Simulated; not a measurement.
# CoBi: a trial structure relaxed, part 2 of 2

Aim: relax CoBi from this start, caesium chloride type (Pm-3m, No. 221), and see where it ends.

DFT r2SCAN, scalar-relativistic, plane waves, PAW. The steps go on from the part before.

## (4) Changing settings: accuracy high, ecutwfc left out

input.yaml reads:

```yaml
crystal:
  lattice:
    - [3.3610097389, 0.0, 0.0]
    - [0.0, 3.3610097389, 0.0]
    - [0.0, 0.0, 3.3610097389]
  atoms:
    - { symbol: Co, position: [0.0, 0.0, 0.0], spin: 1.9 }
    - { symbol: Bi, position: [0.5, 0.5, 0.5] }
kpoints:
  mp_grid: { grid: [16, 16, 16] }
hamiltonian:
  xc: r2scan
scf:
  occupations: { method: gaussian, width: 0.1 }
output:
  forces: true
  eigenvalues: true
  stress: true
magnetization:
  spin_polarized: true
accuracy: high
```

Launch:

```console
$ dft run input.yaml --threads 1 --pin off --max-ram 2560MiB --backend cpu --events-out ev --progress --plain --runs-dir out
```

Log, shortened:

```text
Warning: RAYON_NUM_THREADS=1 ignored (pool sized by the plan → 1); use --threads N
[...]
Pseudopotentials: kind: paw
Pseudopotential: Co, paw, valence charge 17, recommended cutoff 500 eV (meta_gga), Co.paw
Pseudopotential: Bi, paw, valence charge 15, recommended cutoff 500 eV (meta_gga), Bi.paw
Functional definition: r2SCAN
[...]
Crystal: 2 atoms, lattice volume = 37.967 Å³
Basis set: ecut = 500 eV, 949 PW (Γ), exchange–correlation on 150×150×150 points (125 copies of the dense FFT grid, shifted against one another)
Bands: 21, of which v1, the nominal top of the filled ones, is band 16 counted from 1 (15 counted from 0)
Symmetry: 48 space group operations
Space group: Pm-3m (ITA 221), of the structure as read, at distance tolerance 3.4e-5 Å
Magnetic group: BNS 221.92 (UNI 1594), of the structure as read, at distance tolerance 3.4e-5 Å
k-points: 165 of 4096
[...]
Starting moments: Σ|m| = 1.9 μB on 1 of 2 sites
[...]
SCF converged after 22 iterations
Magnetization: 1.3362 μB (16.6681 up, 15.3319 down)
Absolute magnetization: 1.6887 μB (∫|ρ↑−ρ↓|, with the PAW one-centre terms)
Spin contamination: 0.1110 ħ² per cell (⟨S²⟩ above its minimum at these occupations)
Per-site moments (μB) at R_I (Å): [(1.494707689941289, 1.2006719242049002), (-0.01637701104489024, 1.2006719242049002)]
Free energy (F): -17541.250687 eV
[...]
E sigma→0 (E₀):  -17541.247990 eV
Entropy (-TS):   -0.005394 eV (-2.697 meV/atom)
Fermi energy:    15.478332 eV
[...]
--- Forces (eV/Å), atoms counted from 1 ---
  atom   1  Co    -0.00000000     0.00000000     0.00000000
  atom   2  Bi     0.00000000     0.00000000     0.00000000
[...]
--- Stress (GPa, compression-positive) ---
       -0.002164       0.000000       0.000000
       -0.000000      -0.002164       0.000000
        0.000000       0.000000      -0.002164
  P = ⅓ Tr σ = -0.0022 GPa (-0.022 kbar)
--- Band table (eV; the first three rows and the last of 330) ---
[... band rows left out ...]
[...]
```

It took 65 s on 1 thread of Intel Xeon Platinum 8488C (Sapphire Rapids), shared host; peak memory 0.8 GiB.

| run | ending | energy change | pressure (GPa) | gap (eV) | abs. moment (μB) | force (eV/Å) | cycles | time |
| --- | --- | --- | --- | --- | --- | --- | --- | --- |
| step 3 | converged | 0 | 0.0 | 0.00 | 1.69 | 0.00 | - | 4.6 min |
| variant | converged | 0.0 meV/atom | 0.0 | 0.00 | 1.69 | 0.00 | 22 | 65 s |

Changing the accuracy level leaves the energy as it was (0.0 meV/atom).

## (5) Relaxation repeated from the new cell

input.yaml reads:

```yaml
crystal:
  lattice:
    - [3.3610097389, 0.0, 0.0]
    - [0.0, 3.3610097389, 0.0]
    - [0.0, 0.0, 3.3610097389]
  atoms:
    - { symbol: Co, position: [0.0, 0.0, 0.0], spin: 1.64 }
    - { symbol: Bi, position: [0.5, 0.5, 0.5] }
basis:
  ecutwfc: 500
kpoints:
  mp_grid: { grid: [16, 16, 16] }
hamiltonian:
  xc: r2scan
scf:
  occupations: { method: gaussian, width: 0.1 }
output:
  forces: true
  stress: true
  eigenvalues: true
  populations: true
magnetization:
  spin_polarized: true
relax:
  adjacent_minimum: "off"
  f_tol: 0.01
  max_steps: 80
  cell: { stress_tol: 0.05 }
```

Launch:

```console
$ dft run input.yaml --threads 1 --pin off --max-ram 2560MiB --backend cpu --events-out ev --progress --plain --runs-dir out
```

Log, shortened:

```text
Warning: RAYON_NUM_THREADS=1 ignored (pool sized by the plan → 1); use --threads N
[...]
[... 4 set-up lines as earlier in the session ...]
[...]
Crystal: 2 atoms, lattice volume = 37.967 Å³
Basis set: ecut = 500 eV, 949 PW (Γ), exchange–correlation on 100×100×100 points (64 copies of the dense FFT grid, shifted against one another)
Bands: 21, of which v1, the nominal top of the filled ones, is band 16 counted from 1 (15 counted from 0)
[... 2 set-up lines as earlier in the session ...]
Magnetic group: BNS 221.92 (UNI 1594), of the structure as read, at distance tolerance 3.4e-5 Å
k-points: 165 of 4096
[...]
Starting moments: Σ|m| = 1.64 μB on 1 of 2 sites
[...]
  atom   2  Bi    -0.00000000     0.00000000     0.00000000
[...]
--- Stress (GPa, compression-positive) ---
       -0.002044       0.000000       0.000000
        0.000000      -0.002044       0.000000
        0.000000       0.000000      -0.002044
  P = ⅓ Tr σ = -0.0020 GPa (-0.020 kbar)
--- Band table (eV; the first three rows and the last of 330) ---
[... band rows left out ...]
[...]
--- Relaxed structure (1 steps of the walk, 1 accepted, 1 SCFs on fresh bases) ---
  F+E_penalty+E_count = -17541.25068852 eV   max|allowed force component| = 1.962e-28 eV/Å   (the final SCF, on the basis selected at the relaxed cell)
  cell:  # Å, volume = 37.9673 Å³
    - [3.3610097389, 0.0, 0.0]
    - [0.0, 3.3610097389, 0.0]
    - [0.0, 0.0, 3.3610097389]
  atoms:
    - { symbol: Co, position: [0.0, 0.0, 0.0] }
    - { symbol: Bi, position: [0.5000000000000001, 0.5000000000000001, 0.5000000000000001] }
--- Löwdin populations: 2 sites ---
  site symbol       q [e]    m [muB]
     0     Co     16.5573     1.4460
     1     Bi     15.1816    -0.0232
  spilling = 0.008161 (of n_electrons = 32.000000)
```

It took 89 s on 1 thread of Intel Xeon Platinum 8488C (Sapphire Rapids), shared host; peak memory 0.67 GiB.

Step by step:

```csv
step,energy from step 1 (eV/cell),largest force component (eV/Å),pressure (GPa),volume (Å³)
1,0.0000,0.0000,0.00,37.97
2,0.0000,0.0000,0.00,37.97
```

Step 1 is the start. Step 2 repeats the geometry before it on a plane-wave basis chosen anew for that cell, so its energy need not be comparable with the rows above.

|  | before | after | change |
| --- | --- | --- | --- |
| a (Å) | 3.361 | 3.361 | 0.0 % |
| b (Å) | 3.361 | 3.361 | 0.0 % |
| c (Å) | 3.361 | 3.361 | 0.0 % |
| volume (Å³/atom) | 18.98 | 18.98 | 0.0 % |
| shortest distance (Å) | 2.911 | 2.911 | 0.0 % |
| space group (0.01 Å) | Pm-3m | Pm-3m | same |

The run keeps the 48 symmetry operations of the start, so it could not have lowered the symmetry.

Site by site:

| atom | moment in the atom's sphere (μB) | Löwdin electrons |
| --- | --- | --- |
| Co1 | 1.49 | 16.56 |
| Bi2 | -0.02 | 15.18 |

The Löwdin counts miss 0.26 of the 32 electrons, which the atomic orbitals do not span, so they are no charges.

## (6) Variant: ecutrho_ratio 8, mp_grid.grid [20, 20, 20]

input.yaml reads:

```yaml
crystal:
  lattice:
    - [3.3610097389, 0.0, 0.0]
    - [0.0, 3.3610097389, 0.0]
    - [0.0, 0.0, 3.3610097389]
  atoms:
    - { symbol: Co, position: [0.0, 0.0, 0.0], spin: 1.64 }
    - { symbol: Bi, position: [0.5, 0.5, 0.5] }
basis:
  ecutwfc: 500
  ecutrho_ratio: 8
kpoints:
  mp_grid: { grid: [20, 20, 20] }
hamiltonian:
  xc: r2scan
scf:
  occupations: { method: gaussian, width: 0.1 }
output:
  forces: true
  eigenvalues: true
  stress: true
magnetization:
  spin_polarized: true
```

Launch:

```console
$ dft run input.yaml --threads 1 --pin off --max-ram 2560MiB --backend cpu --events-out ev --progress --plain --runs-dir out
```

Log, shortened:

```text
Warning: RAYON_NUM_THREADS=1 ignored (pool sized by the plan → 1); use --threads N
[...]
[... 4 set-up lines as earlier in the session ...]
[...]
Crystal: 2 atoms, lattice volume = 37.967 Å³
Basis set: ecut = 500 eV, 949 PW (Γ), exchange–correlation on 144×144×144 points (64 copies of the dense FFT grid, shifted against one another)
Bands: 21, of which v1, the nominal top of the filled ones, is band 16 counted from 1 (15 counted from 0)
[... 2 set-up lines as earlier in the session ...]
Magnetic group: BNS 221.92 (UNI 1594), of the structure as read, at distance tolerance 3.4e-5 Å
k-points: 286 of 8000
[...]
Starting moments: Σ|m| = 1.64 μB on 1 of 2 sites
[...]
SCF converged after 16 iterations
Magnetization: 1.3417 μB (16.6708 up, 15.3292 down)
Absolute magnetization: 1.6838 μB (∫|ρ↑−ρ↓|, with the PAW one-centre terms)
Spin contamination: 0.1100 ħ² per cell (⟨S²⟩ above its minimum at these occupations)
Per-site moments (μB) at R_I (Å): [(1.4941755650242767, 1.2006719242049002), (-0.013195529033698248, 1.2006719242049002)]
Free energy (F): -17541.250341 eV
[...]
E sigma→0 (E₀):  -17541.247482 eV
Entropy (-TS):   -0.005718 eV (-2.859 meV/atom)
Fermi energy:    15.477780 eV
[...]
--- Forces (eV/Å), atoms counted from 1 ---
  atom   1  Co    -0.00000000     0.00000000    -0.00000000
  atom   2  Bi     0.00000000     0.00000000     0.00000000
[...]
--- Stress (GPa, compression-positive) ---
       -0.074319       0.000000       0.000000
        0.000000      -0.074319       0.000000
        0.000000       0.000000      -0.074319
  P = ⅓ Tr σ = -0.0743 GPa (-0.743 kbar)
--- Band table (eV; the first three rows and the last of 572) ---
[... band rows left out ...]
[...]
```

It took 77 s on 1 thread of Intel Xeon Platinum 8488C (Sapphire Rapids), shared host; peak memory 0.98 GiB.

| run | ending | energy change | pressure (GPa) | gap (eV) | abs. moment (μB) | force (eV/Å) | cycles | time |
| --- | --- | --- | --- | --- | --- | --- | --- | --- |
| step 5 | converged | 0 | 0.0 | 0.00 | 1.69 | 0.00 | - | 89 s |
| variant | converged | +0.2 meV/atom | -0.1 | 0.00 | 1.68 | 0.00 | 16 | 77 s |

Changing the numerical grids and k-point mesh hardly moves the energy: +0.2 meV/atom.

## (7) Results

This closing draws on all 2 parts. Changes of volume or cell count from the first structure of part 1.

Formation energies count from the elements, computed with the same settings in runs not shown here.

```
                          quantity                                                                      value
                              cell  a = 3.361 Å, b = 3.361 Å, c = 3.361 Å, α = 90.00°, β = 90.00°, γ = 90.00°
                       space group                                                            Pm-3m (No. 221)
                            volume                                                              18.98 Å³/atom
                   gap on the mesh                                                               none (metal)
formation energy from the elements                                                             +0.667 eV/atom
                    largest moment                                                                    1.49 μB
```

What this shows: The space group stayed Pm-3m, and from the first guess the volume went from 20.94 to 18.98 Å³/atom. The formation energy of +0.67 eV/atom is positive, so the elements lie lower than this structure; another structure of the compound can lie lower. The magnetic state reached may not be the lowest one. Spin-orbit coupling is left out for Bi.
